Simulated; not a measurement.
# AlBSb2: what a guessed cell relaxes into

Where does this trial cell of AlBSb2 go when cell and atoms are let free?

Program: an electronic-structure code. Level of theory: DFT PBE, scalar-relativistic, plane waves, PAW. These are calculated values, not measurements.

### Step 1. The system as given

It takes space group P-4m2 (No. 115, tetragonal). Conventional cell: a = 3.894 Å, b = 3.894 Å, c = 5.508 Å, α = 90.00°, β = 90.00°, γ = 90.00°. Al (site symmetry -4m2) has 4 Sb at 2.38 Å as nearest neighbours. Around B (site symmetry -4m2) lie 4 Sb at 2.38 Å. Around Sb (site symmetry 2mm) lie 2 Al at 2.38 Å and 2 B at 2.38 Å.

Structure file:

```cif
data_structure
_symmetry_space_group_name_H-M 'P 1'
_symmetry_Int_Tables_number 1
_cell_length_a 3.8944
_cell_length_b 3.8944
_cell_length_c 5.5075
_cell_angle_alpha 90.000
_cell_angle_beta 90.000
_cell_angle_gamma 90.000
_cell_volume 83.53
loop_
_atom_site_label
_atom_site_type_symbol
_atom_site_fract_x
_atom_site_fract_y
_atom_site_fract_z
_atom_site_occupancy
Al1 Al 0.50000 0.50000 0.50000 1
B1 B 0.00000 0.00000 0.00000 1
Sb1 Sb 0.50000 0.00000 0.75000 1
Sb2 Sb 0.00000 0.50000 0.25000 1
```

The start is an ordering of an alloy on its end members' structure types: elements ordered on the sites of the AlSb type, B/Al on Al (P-4m2, No. 115).

### Step 2. The guess as it stands, on a coarse mesh

Input file input.yaml:

```yaml
crystal:
  lattice:
    - [3.89439815, 0.0, 0.0]
    - [0.0, 3.89439815, 0.0]
    - [0.0, 0.0, 5.50751067]
  atoms:
    - { symbol: Al, position: [0.5, 0.5, 0.5] }
    - { symbol: B, position: [0.0, 0.0, 0.0] }
    - { symbol: Sb, position: [0.5, 0.0, 0.75] }
    - { symbol: Sb, position: [0.0, 0.5, 0.25] }
basis:
  ecutwfc: 420
kpoints:
  mp_grid: { grid: [4, 4, 4] }
hamiltonian:
  xc: pbe
scf:
  occupations: { method: gaussian, width: 0.1 }
  lower_state_search: "off"
output:
  forces: true
  stress: true
  eigenvalues: true
```

The run is started by

```console
> dft run input.yaml --threads 1 --pin off --max-ram 2560MiB --backend cpu --events-out ev --progress --plain --runs-dir out
```

Output, shortened:

```text
Warning: RAYON_NUM_THREADS=1 ignored (pool sized by the plan → 1); use --threads N
[...]
Pseudopotentials: kind: paw
Pseudopotential: Al, paw, valence charge 3, recommended cutoff 420 eV (normal), Al.paw
Pseudopotential: B, paw, valence charge 3, recommended cutoff 420 eV (normal), B.paw
Pseudopotential: Sb, paw, valence charge 15, recommended cutoff 420 eV (normal), Sb.paw
Functional definition: PBE
[...]
Crystal: 4 atoms, lattice volume = 83.529 Å³
Basis set: ecut = 420 eV, 1659 PW (Γ), exchange–correlation on 54×54×80 points (8 copies of the dense FFT grid, shifted against one another)
Bands: 22, of which v1, the nominal top of the filled ones, is band 18 counted from 1 (17 counted from 0)
Symmetry: 8 space group operations
Space group: P-4m2 (ITA 115), of the structure as read, at distance tolerance 4.4e-5 Å
k-points: 18 of 64 (time reversal used)
[...]
SCF iter   1: F=—  HF=-13659.864511 eV  |F-HF|=—  |Δ(HF+E_count)|=         —  Δρ=2.27e-3  dr2=1.06e-2  ethr=1.77e-3  ⟨swp⟩=6.4  Hψ=2027  notcnv=0
[...]
SCF iter   7: F=-13659.861005 eV  HF=-13659.861005 eV  |F-HF|=8.33e-10  |Δ(HF+E_count)|=   5.89e-8  Δρ=4.42e-6  dr2=1.33e-8  ethr=2.78e-10  ⟨swp⟩=5.8  Hψ=1611  notcnv=0
[...]
SCF converged after 7 iterations
Free energy (F): -13659.861005 eV
[...]
E sigma→0 (E₀):  -13659.859990 eV
Entropy (-TS):   -0.002031 eV (-0.508 meV/atom)
Fermi energy:    9.629662 eV
[...]
--- Forces (eV/Å), atoms counted from 1 ---
  atom   1  Al    -0.00000000     0.00000000     0.00000000
  atom   2  B     -0.00000000     0.00000000     0.00000000
  atom   3  Sb    -0.00000000    -0.00000000     3.93242316
  atom   4  Sb     0.00000000     0.00000000    -3.93242316
[...]
--- Stress (GPa, compression-positive) ---
       16.570123       0.000000       0.000000
        0.000000      16.570123       0.000000
        0.000000       0.000000      14.776335
  P = ⅓ Tr σ = 15.9722 GPa (159.722 kbar)
--- Band table (eV; the first three rows and the last of 18) ---
  k-point 0: bands = ["-19.4092", "-19.4092", "-19.3939", "-19.3839", "-19.3669", "-19.3598", "-19.3598", "-19.3585", "-19.3402", "-19.3302", "-3.2803", "-0.0185", "2.2733", "6.3324", "6.3324", "9.2296", "9.6241", "9.6241", "10.0138", "10.9487", "12.0149", "12.0691"]
[...]
```

Wall time 3.5 s (1 thread of AMD EPYC 7R43 (Zen 3), shared host); peak memory 0.37 GiB.

The probe gives pressure 16.0 GPa, largest force 3.93 eV/Å, gap on this mesh none (metal). A cheap, loose relaxation comes first.

### Step 3. Coarse relaxation

input.yaml, as its differences from that of step 2:

```diff
@@ -23 +23,6 @@
   eigenvalues: true
+relax:
+  adjacent_minimum: "off"
+  f_tol: 0.04
+  max_steps: 70
+  cell: { stress_tol: 0.4 }
```

The run is started by

```console
> dft run input.yaml --threads 1 --pin off --max-ram 2560MiB --backend cpu --events-out ev --progress --plain --runs-dir out
```

Output:

```text
Warning: RAYON_NUM_THREADS=1 ignored (pool sized by the plan → 1); use --threads N
Engine: dft, x86_64-unknown-linux-gnu
[... 5 set-up lines as earlier in the session ...]
  parameter kappa = 0.804
  parameter beta = 0.06672455060314922
  exchange = pbe_x(kappa = kappa, mu = beta*pi^2/3)
  correlation = pbe_c(beta = beta)
Crystal: 4 atoms, lattice volume = 83.529 Å³
Basis set: ecut = 420 eV, 1659 PW (Γ), exchange–correlation on 54×54×80 points (8 copies of the dense FFT grid, shifted against one another)
Bands: 22, of which v1, the nominal top of the filled ones, is band 18 counted from 1 (17 counted from 0)
[... 2 set-up lines as earlier in the session ...]
k-points: 18 of 64 (time reversal used)
Non-local potential: Al, projectors of the file, l = 0: 2, l = 1: 2, l = 2: 1
Non-local potential: B, projectors of the file, l = 0: 2, l = 1: 2, l = 2: 1
Non-local potential: Sb, projectors of the file, l = 0: 2, l = 1: 2, l = 2: 2, l = 3: 2
PAW form: soft (Blöchl's): semilocal exchange-correlation on the pseudo side does not see the compensation charge
PAW one-centre angular grid: Al, 110 points (default); XC on 64 Gauss nodes
PAW one-centre angular grid: B, 110 points (default); XC on 64 Gauss nodes
PAW one-centre angular grid: Sb, 590 points (default); XC on 64 Gauss nodes
Initial density: superposition of atomic densities (neutral atoms: chi_scale 0, normalization atom), corrected by the library's trained network
Initial wavefunctions: pseudopotential atomic-orbital guess
Functional: x = pbe(κ = 0.804, μ = 0.2195149727645171), c = pbe(β = 0.06672455060314922)
SCF iter   1: F=—  HF=-13659.864511 eV  |F-HF|=—  |Δ(HF+E_count)|=         —  Δρ=2.27e-3  dr2=1.06e-2  ethr=1.77e-3  ⟨swp⟩=6.4  Hψ=2027  notcnv=0
preconditioner: auto → Resta (q_TF=auto, 2.371 Å⁻¹)  ε∞=4.9  [insulator: Δε(μ)=0.401 eV  Ē_g=8.275 eV  σ=0.100 eV  W_gap=0.51  n_scr=20 (ndim 8)  ℏωp=16.3 eV  f_vac=0.004  D(μ)=0.37/eV (n_scr^D=0)  ε∞_Penn≈4.9]
SCF iter   2: F=—  HF=-13659.861342 eV  |F-HF|=—  |Δ(HF+E_count)|=   3.17e-3  Δρ=1.22e-3  dr2=2.62e-3  ethr=2.94e-5  ⟨swp⟩=2.6  Hψ=862  notcnv=0
SCF iter   3: F=—  HF=-13659.860955 eV  |F-HF|=—  |Δ(HF+E_count)|=   3.87e-4  Δρ=4.49e-4  dr2=3.11e-4  ethr=7.27e-6  ⟨swp⟩=2.6  Hψ=659  notcnv=0
SCF iter   4: F=—  HF=-13659.860947 eV  |F-HF|=—  |Δ(HF+E_count)|=   7.46e-6  Δρ=1.82e-4  dr2=3.84e-5  ethr=8.63e-7  ⟨swp⟩=2.0  Hψ=513  notcnv=0
SCF iter   5: F=—  HF=-13659.861003 eV  |F-HF|=—  |Δ(HF+E_count)|=   5.59e-5  Δρ=4.29e-5  dr2=2.18e-6  ethr=1.07e-7  ⟨swp⟩=2.0  Hψ=712  notcnv=0
SCF iter   6: F=—  HF=-13659.861005 eV  |F-HF|=—  |Δ(HF+E_count)|=   2.33e-6  Δρ=1.37e-5  dr2=1.79e-7  ethr=6.07e-9  ⟨swp⟩=2.0  Hψ=536  notcnv=0
SCF iter   7: F=-13659.861005 eV  HF=-13659.861005 eV  |F-HF|=8.13e-10  |Δ(HF+E_count)|=   5.89e-8  Δρ=4.41e-6  dr2=1.33e-8  ethr=2.78e-10  ⟨swp⟩=5.8  Hψ=1603  notcnv=0
SCF 1 converged in 7 iterations: F = -13659.861005 eV  dr2 = 1.33e-8
relax step   1: F+E_penalty+E_count = -13659.86100540 eV  Δ(F+E_penalty+E_count) = +0.000e0 eV  max|allowed force component| = 3.932e0 eV/Å  Δτ_max = 0.0000 Å  P = +15.972 GPa  Ω = 83.529 Å³  (7 SCF iters, dr2 threshold 1.00e-7 eV, accepted)
Crystal: 4 atoms, lattice volume = 89.566 Å³
Basis set: ecut = 420 eV, 1755 PW (Γ), exchange–correlation on 54×54×80 points (8 copies of the dense FFT grid, shifted against one another)
Initial density: handed on by an earlier stage of this run
Initial wavefunctions: those handed on with the density
iter 1 solved again at ethr=3.13e-4 eV; its pass at ethr=3.10e-3 eV (dr2=1.13e-1 eV) is discarded
SCF iter   1: F=—  HF=-13661.042376 eV  |F-HF|=—  |Δ(HF+E_count)|=         —  Δρ=1.30e-2  dr2=1.15e-1  ethr=3.13e-4  ⟨swp⟩=1.0  Hψ=2567  notcnv=0
preconditioner: auto → Resta (q_TF=auto, 2.344 Å⁻¹)  ε∞=4.8  [insulator: Δε(μ)=0.224 eV  Ē_g=8.024 eV  σ=0.100 eV  W_gap=0.61  n_scr=20 (ndim 8)  ℏωp=15.7 eV  f_vac=0.015  D(μ)=0.51/eV (n_scr^D=0)  ε∞_Penn≈4.8]
SCF iter   2: F=—  HF=-13661.019109 eV  |F-HF|=—  |Δ(HF+E_count)|=   2.33e-2  Δρ=6.17e-3  dr2=2.26e-2  ethr=3.13e-4  ⟨swp⟩=2.3  Hψ=618  notcnv=0
SCF iter   3: F=—  HF=-13661.018359 eV  |F-HF|=—  |Δ(HF+E_count)|=   7.50e-4  Δρ=1.49e-3  dr2=1.94e-3  ethr=6.28e-5  ⟨swp⟩=2.1  Hψ=471  notcnv=0
SCF iter   4: F=—  HF=-13661.019042 eV  |F-HF|=—  |Δ(HF+E_count)|=   6.83e-4  Δρ=2.95e-4  dr2=1.47e-4  ethr=5.39e-6  ⟨swp⟩=2.0  Hψ=514  notcnv=0
SCF iter   5: F=—  HF=-13661.019175 eV  |F-HF|=—  |Δ(HF+E_count)|=   1.33e-4  Δρ=1.19e-4  dr2=1.90e-5  ethr=4.10e-7  ⟨swp⟩=2.0  Hψ=537  notcnv=0
SCF iter   6: F=—  HF=-13661.019188 eV  |F-HF|=—  |Δ(HF+E_count)|=   1.23e-5  Δρ=3.50e-5  dr2=1.37e-6  ethr=5.27e-8  ⟨swp⟩=2.9  Hψ=719  notcnv=0
SCF iter   7: F=-13661.019189 eV  HF=-13661.019189 eV  |F-HF|=6.67e-8  |Δ(HF+E_count)|=   8.65e-7  Δρ=7.73e-6  dr2=7.07e-8  ethr=1.11e-9  ⟨swp⟩=7.3  Hψ=1847  notcnv=0
SCF 2 converged in 7 iterations: F = -13661.019189 eV  dr2 = 7.07e-8
relax step   2: F+E_penalty+E_count = -13661.01918861 eV  Δ(F+E_penalty+E_count) = -1.158e0 eV  max|allowed force component| = 1.778e-1 eV/Å  Δτ_max = 0.1951 Å  P = +5.612 GPa  Ω = 89.566 Å³  energy of the carried Pulay correction = -2.320e-3 eV  (7 SCF iters, dr2 threshold 4.00e-7 eV, accepted)
Crystal: 4 atoms, lattice volume = 94.156 Å³
Basis set: ecut = 420 eV, 1835 PW (Γ), exchange–correlation on 54×54×80 points (8 copies of the dense FFT grid, shifted against one another)
iter 1 solved again at ethr=5.10e-5 eV; its pass at ethr=3.10e-3 eV (dr2=1.84e-2 eV) is discarded
SCF iter   1: F=—  HF=-13661.138376 eV  |F-HF|=—  |Δ(HF+E_count)|=         —  Δρ=3.66e-3  dr2=1.90e-2  ethr=5.10e-5  ⟨swp⟩=1.6  Hψ=2646  notcnv=0
preconditioner: auto → LDOS  [metal: Δε(μ)=0.107 eV  Ē_g=7.782 eV  σ=0.100 eV  W_gap=0.46  n_scr=20 (ndim 8)  ℏωp=15.3 eV  f_vac=0.012  D(μ)=0.62/eV (n_scr^D=2)  β→1.0]
SCF iter   2: F=—  HF=-13661.137041 eV  |F-HF|=—  |Δ(HF+E_count)|=   1.33e-3  Δρ=2.02e-3  dr2=7.72e-3  ethr=5.10e-5  ⟨swp⟩=3.0  Hψ=823  notcnv=0
preconditioner: auto → Kerker (q_TF=auto, 2.324 Å⁻¹)  [metal: Δε(μ)=0.085 eV  Ē_g=7.769 eV  σ=0.100 eV  W_gap=0.39  n_scr=20 (ndim 8)  ℏωp=15.3 eV  f_vac=0.009  D(μ)=0.68/eV (n_scr^D=2)  β→0.5]
SCF iter   3: F=—  HF=-13661.134585 eV  |F-HF|=—  |Δ(HF+E_count)|=   2.46e-3  Δρ=5.86e-4  dr2=5.15e-4  ethr=2.14e-5  ⟨swp⟩=2.1  Hψ=542  notcnv=0
SCF iter   4: F=—  HF=-13661.134660 eV  |F-HF|=—  |Δ(HF+E_count)|=   7.46e-5  Δρ=1.29e-4  dr2=4.28e-5  ethr=1.43e-6  ⟨swp⟩=2.2  Hψ=502  notcnv=0
SCF iter   5: F=—  HF=-13661.134697 eV  |F-HF|=—  |Δ(HF+E_count)|=   3.73e-5  Δρ=5.91e-5  dr2=5.91e-6  ethr=1.19e-7  ⟨swp⟩=2.0  Hψ=538  notcnv=0
SCF iter   6: F=—  HF=-13661.134702 eV  |F-HF|=—  |Δ(HF+E_count)|=   5.58e-6  Δρ=1.66e-5  dr2=7.38e-7  ethr=1.64e-8  ⟨swp⟩=2.1  Hψ=552  notcnv=0
SCF iter   7: F=-13661.134703 eV  HF=-13661.134703 eV  |F-HF|=1.19e-8  |Δ(HF+E_count)|=   1.84e-7  Δρ=5.36e-6  dr2=5.09e-8  ethr=1.11e-9  ⟨swp⟩=6.8  Hψ=1753  notcnv=0
SCF 3 converged in 7 iterations: F = -13661.134703 eV  dr2 = 5.09e-8
relax step   3: F+E_penalty+E_count = -13661.13470260 eV  Δ(F+E_penalty+E_count) = -1.155e-1 eV  max|allowed force component| = 1.922e-2 eV/Å  Δτ_max = 0.0103 Å  P = +1.395 GPa  Ω = 94.156 Å³  energy of the carried Pulay correction = -3.979e-3 eV  (7 SCF iters, dr2 threshold 4.00e-7 eV, accepted)
Crystal: 4 atoms, lattice volume = 95.879 Å³
Basis set: ecut = 420 eV, 1875 PW (Γ), exchange–correlation on 54×54×80 points (8 copies of the dense FFT grid, shifted against one another)
iter 1 solved again at ethr=1.16e-5 eV; its pass at ethr=3.10e-3 eV (dr2=4.18e-3 eV) is discarded
SCF iter   1: F=—  HF=-13661.144772 eV  |F-HF|=—  |Δ(HF+E_count)|=         —  Δρ=1.60e-3  dr2=4.24e-3  ethr=1.16e-5  ⟨swp⟩=1.3  Hψ=2478  notcnv=0
preconditioner: auto → Kerker (q_TF=auto, 2.317 Å⁻¹)  [metal: Δε(μ)=0.098 eV  Ē_g=7.704 eV  σ=0.100 eV  W_gap=0.44  n_scr=20 (ndim 8)  ℏωp=15.2 eV  f_vac=0.010  D(μ)=0.65/eV (n_scr^D=2)]
SCF iter   2: F=—  HF=-13661.143887 eV  |F-HF|=—  |Δ(HF+E_count)|=   8.85e-4  Δρ=7.37e-4  dr2=8.58e-4  ethr=1.16e-5  ⟨swp⟩=1.9  Hψ=447  notcnv=0
SCF iter   3: F=—  HF=-13661.143756 eV  |F-HF|=—  |Δ(HF+E_count)|=   1.31e-4  Δρ=2.36e-4  dr2=1.03e-4  ethr=2.38e-6  ⟨swp⟩=2.0  Hψ=492  notcnv=0
SCF iter   4: F=—  HF=-13661.143805 eV  |F-HF|=—  |Δ(HF+E_count)|=   4.91e-5  Δρ=5.69e-5  dr2=5.24e-6  ethr=2.85e-7  ⟨swp⟩=2.0  Hψ=537  notcnv=0
SCF iter   5: F=—  HF=-13661.143810 eV  |F-HF|=—  |Δ(HF+E_count)|=   5.57e-6  Δρ=2.10e-5  dr2=4.81e-7  ethr=1.46e-8  ⟨swp⟩=2.0  Hψ=542  notcnv=0
SCF iter   6: F=-13661.143811 eV  HF=-13661.143811 eV  |F-HF|=4.39e-8  |Δ(HF+E_count)|=   7.97e-7  Δρ=5.09e-6  dr2=3.48e-8  ethr=1.11e-9  ⟨swp⟩=6.1  Hψ=1678  notcnv=0
SCF 4 converged in 6 iterations: F = -13661.143811 eV  dr2 = 3.48e-8
relax step   4: F+E_penalty+E_count = -13661.14381119 eV  Δ(F+E_penalty+E_count) = -9.109e-3 eV  max|allowed force component| = 4.218e-2 eV/Å  Δτ_max = 0.0056 Å  P = +0.187 GPa  Ω = 95.879 Å³  energy of the carried Pulay correction = -4.581e-3 eV  (6 SCF iters, dr2 threshold 4.00e-7 eV, accepted)
Crystal: 4 atoms, lattice volume = 96.136 Å³
iter 1 solved again at ethr=1.29e-7 eV; its pass at ethr=3.10e-3 eV (dr2=4.65e-5 eV) is discarded
SCF iter   1: F=—  HF=-13661.143995 eV  |F-HF|=—  |Δ(HF+E_count)|=         —  Δρ=2.18e-4  dr2=5.65e-5  ethr=1.29e-7  ⟨swp⟩=3.2  Hψ=2411  notcnv=0
preconditioner: auto → Kerker (q_TF=auto, 2.316 Å⁻¹)  [metal: Δε(μ)=0.055 eV  Ē_g=7.693 eV  σ=0.100 eV  W_gap=0.28  n_scr=20 (ndim 8)  ℏωp=15.1 eV  f_vac=0.009  D(μ)=0.66/eV (n_scr^D=2)]
SCF iter   2: F=—  HF=-13661.144014 eV  |F-HF|=—  |Δ(HF+E_count)|=   1.87e-5  Δρ=1.16e-4  dr2=1.76e-5  ethr=1.29e-7  ⟨swp⟩=2.2  Hψ=469  notcnv=0
SCF iter   3: F=—  HF=-13661.144012 eV  |F-HF|=—  |Δ(HF+E_count)|=   1.68e-6  Δρ=3.20e-5  dr2=2.04e-6  ethr=4.90e-8  ⟨swp⟩=2.0  Hψ=473  notcnv=0
SCF iter   4: F=—  HF=-13661.144013 eV  |F-HF|=—  |Δ(HF+E_count)|=   5.80e-7  Δρ=1.11e-5  dr2=2.25e-7  ethr=5.68e-9  ⟨swp⟩=2.1  Hψ=527  notcnv=0
SCF iter   5: F=-13661.144013 eV  HF=-13661.144013 eV  |F-HF|=1.26e-8  |Δ(HF+E_count)|=   1.81e-7  Δρ=3.29e-6  dr2=1.41e-8  ethr=3.09e-10  ⟨swp⟩=5.8  Hψ=1609  notcnv=0
SCF 5 converged in 5 iterations: F = -13661.144013 eV  dr2 = 1.41e-8
relax step   5: F+E_penalty+E_count = -13661.14401298 eV  Δ(F+E_penalty+E_count) = -2.018e-4 eV  max|allowed force component| = 5.495e-3 eV/Å  Δτ_max = 0.0023 Å  P = +0.006 GPa  Ω = 96.136 Å³  energy of the carried Pulay correction = -4.669e-3 eV  (5 SCF iters, dr2 threshold 1.11e-7 eV, accepted)
Basis set: ecut = 420 eV, 1875 PW (Γ), exchange–correlation on 60×60×80 points (8 copies of the dense FFT grid, shifted against one another)
Initial wavefunctions: pseudopotential atomic-orbital guess (no wavefunctions were taken with the density)
iter 1 solved again at ethr=5.91e-7 eV; its pass at ethr=3.10e-3 eV (dr2=2.13e-4 eV) is discarded
SCF iter   1: F=—  HF=-13661.150737 eV  |F-HF|=—  |Δ(HF+E_count)|=         —  Δρ=1.62e-4  dr2=3.60e-6  ethr=5.91e-7  ⟨swp⟩=2.9  Hψ=2941  notcnv=0
preconditioner: auto → Kerker (q_TF=auto, 2.316 Å⁻¹)  [metal: Δε(μ)=0.055 eV  Ē_g=7.692 eV  σ=0.100 eV  W_gap=0.28  n_scr=20 (ndim 8)  ℏωp=15.1 eV  f_vac=0.009  D(μ)=0.66/eV (n_scr^D=2)]
SCF iter   2: F=—  HF=-13661.150795 eV  |F-HF|=—  |Δ(HF+E_count)|=   5.83e-5  Δρ=8.69e-5  dr2=8.46e-7  ethr=1.00e-8  ⟨swp⟩=2.0  Hψ=542  notcnv=0
SCF iter   3: F=—  HF=-13661.150807 eV  |F-HF|=—  |Δ(HF+E_count)|=   1.23e-5  Δρ=1.19e-5  dr2=3.19e-8  ethr=2.35e-9  ⟨swp⟩=2.0  Hψ=542  notcnv=0
SCF iter   4: F=-13661.150807 eV  HF=-13661.150807 eV  |F-HF|=3.93e-10  |Δ(HF+E_count)|=   1.96e-7  Δρ=1.06e-6  dr2=8.14e-10  ethr=7.11e-12  ⟨swp⟩=4.4  Hψ=1830  notcnv=0
SCF 6 converged in 4 iterations: F = -13661.150807 eV  dr2 = 8.14e-10
relax step   6: F+E_penalty+E_count = -13661.15080736 eV  Δ(F+E_penalty+E_count) = -6.794e-3 eV  max|allowed force component| = 5.753e-3 eV/Å  Δτ_max = 0.0000 Å  P = +0.065 GPa  Ω = 96.136 Å³  stress off target by 7.98e-2 GPa  SCF on the basis re-selected at this cell (its energy is not comparable with the rows above)  (4 SCF iters)
basis re-selected at this cell: Δ(F+E_penalty+E_count) = -6.794e-3 eV, ΔP = +0.059 GPa vs the last step (what re-selecting the basis moved, of the pressure what is left beyond the Pulay correction that the steps carried, after the strain that the cell walked since its last selection, with what the two solves' SCF thresholds leave and, on support functions, any second-order correction that the steps lacked; it is no measure of the basis error at this ecutwfc). The dense FFT grid was sized anew with the basis: this SCF ran on 30×30×40 points, the steps before it on 27×27×40, so part of this shift can come from that change (see relax.cell in the input reference). This SCF's stress stands 7.98e-2 GPa from its target on what of the cell is left free (relax.cell.stress_tol is 4.00e-1 GPa) and its largest allowed force component is 5.75e-3 eV/Å (relax.f_tol is 4.00e-2 eV/Å): within both
SCF converged after 4 iterations
Free energy (F): -13661.150807 eV
Harris-Foulkes:  -13661.150807 eV  (|F-HF|=3.93e-10)
Internal energy: -13661.147491 eV  (E = F + TS)
E sigma→0 (E₀):  -13661.149149 eV
Entropy (-TS):   -0.003316 eV (-0.829 meV/atom)
Fermi energy:    8.014910 eV
--- Per-component energies (eV) ---
  E_band       = -376.097282
  E_kinetic    = 480.786670
  E_local      = -3689.247396  (includes V_loc(G=0)·N_el)
  E_nonlocal   = 750.706318
  E_hartree    = 1670.732765
  E_xc         = -346.073572
  E_vxc        = -256.293622  (∫ρ·V_xc dr)
  E_paw        = -9701.322161  (= ΣΔE_a)
  E_vpaw       = -1003.513974  (= ΣTr[D̂ρ^β])
  E_aug_tail   = -0.000007  (compensation charges beyond the density's cutoff)
  E_ewald      = -2826.730108
  E_smearing   = -0.003316  (= −TS)
  E_closure    = 0.000000  (closes the sum)
  Σ components = -13661.150807   (vs F -13661.150807, Δ=0.00e0)
--- Forces (eV/Å), atoms counted from 1 ---
  atom   1  Al     0.00000000     0.00000000     0.00000000
  atom   2  B     -0.00000000     0.00000000     0.00000000
  atom   3  Sb     0.00000000    -0.00000000     0.00575308
  atom   4  Sb     0.00000000    -0.00000000    -0.00575308
  max |Σ_I F_I| component: 1.11e-16 eV/Å
--- Stress (GPa, compression-positive) ---
        0.057672       0.000000      -0.000000
        0.000000       0.057672       0.000000
       -0.000000       0.000000       0.079802
  P = ⅓ Tr σ = 0.0650 GPa (0.650 kbar)
--- Band table (eV; the first three rows and the last of 18) ---
  k-point 0: bands = ["-20.9969", "-20.9969", "-20.9929", "-20.9914", "-20.9751", "-20.9751", "-20.9627", "-20.9600", "-20.9498", "-20.9411", "-4.2158", "-1.3704", "1.0933", "4.7564", "4.7564", "7.7198", "7.9617", "8.0163", "8.0163", "8.6554", "10.2195", "10.4685"]
  k-point 1: bands = ["-20.9961", "-20.9961", "-20.9932", "-20.9911", "-20.9759", "-20.9759", "-20.9627", "-20.9602", "-20.9494", "-20.9415", "-4.0344", "-2.0418", "2.1119", "4.9022", "4.9022", "6.1100", "7.4007", "7.4007", "8.4122", "8.9253", "10.2704", "11.2406"]
  k-point 2: bands = ["-20.9952", "-20.9952", "-20.9933", "-20.9907", "-20.9768", "-20.9768", "-20.9625", "-20.9605", "-20.9490", "-20.9419", "-3.7464", "-2.6575", "3.6713", "4.3979", "5.0946", "5.0946", "6.8877", "6.8877", "8.6810", "8.8085", "10.7889", "11.3253"]
  k-point 17: bands = ["-21.0060", "-20.9877", "-20.9848", "-20.9815", "-20.9815", "-20.9762", "-20.9523", "-20.9523", "-20.9470", "-20.9470", "-1.3393", "-1.3393", "0.3104", "2.4803", "3.8455", "4.0648", "4.2712", "4.2712", "11.2674", "11.3444", "11.3444", "12.1372"]
--- Relaxed structure (5 steps of the walk, 5 accepted, 1 SCFs on fresh bases) ---
  F+E_penalty+E_count = -13661.15080736 eV   max|allowed force component| = 5.753e-3 eV/Å   (the final SCF, on the basis selected at the relaxed cell)
  cell:  # Å, volume = 96.1362 Å³
    - [4.046100576464592, -2.4021319277565486e-33, 5.470901397389799e-18]
    - [-2.0589702237913273e-33, 4.046100576464592, -3.260036187669601e-33]
    - [7.737022939126611e-18, -4.6103873812122814e-33, 5.872373926561807]
  atoms:
    - { symbol: Al, position: [0.5, 0.5, 0.5] }
    - { symbol: B, position: [-6.21264030909748e-34, -2.1636060777951425e-34, 1.3386401252131269e-18] }
    - { symbol: Sb, position: [0.5, 8.036251146096223e-35, 0.7866976272364069] }
    - { symbol: Sb, position: [1.4404666915069658e-18, 0.5, 0.2133023727635931] }
```

Wall time 25 s (1 thread of AMD EPYC 7R43 (Zen 3), shared host); peak memory 0.4 GiB.

Relaxation path:

| step | energy from step 1 (eV/cell) | largest force component (eV/Å) | pressure (GPa) | volume (Å³) |
| --- | --- | --- | --- | --- |
| 1 | 0.0000 | 3.9324 | 15.97 | 83.53 |
| 2 | -1.1582 | 0.1778 | 5.61 | 89.57 |
| 3 | -1.2737 | 0.0192 | 1.40 | 94.16 |
| 4 | -1.2828 | 0.0422 | 0.19 | 95.88 |
| 5 | -1.2830 | 0.0055 | 0.01 | 96.14 |
| 6 | -1.2898 | 0.0058 | 0.07 | 96.14 |

Step 1 is the start. Step 6 repeats the geometry before it on a plane-wave basis chosen anew for that cell, so its energy need not be comparable with the rows above.

|  | before | after | change |
| --- | --- | --- | --- |
| a (Å) | 3.894 | 4.046 | +3.9 % |
| b (Å) | 3.894 | 4.046 | +3.9 % |
| c (Å) | 5.508 | 5.872 | +6.6 % |
| volume (Å³/atom) | 20.88 | 24.03 | +15.1 % |
| shortest distance (Å) | 2.385 | 2.379 | -0.2 % |
| space group (0.01 Å) | P-4m2 | P-4m2 | same |

The run keeps the 8 symmetry operations of the start, so it could not have lowered the symmetry.

(Part 1 of 2 ends here.)
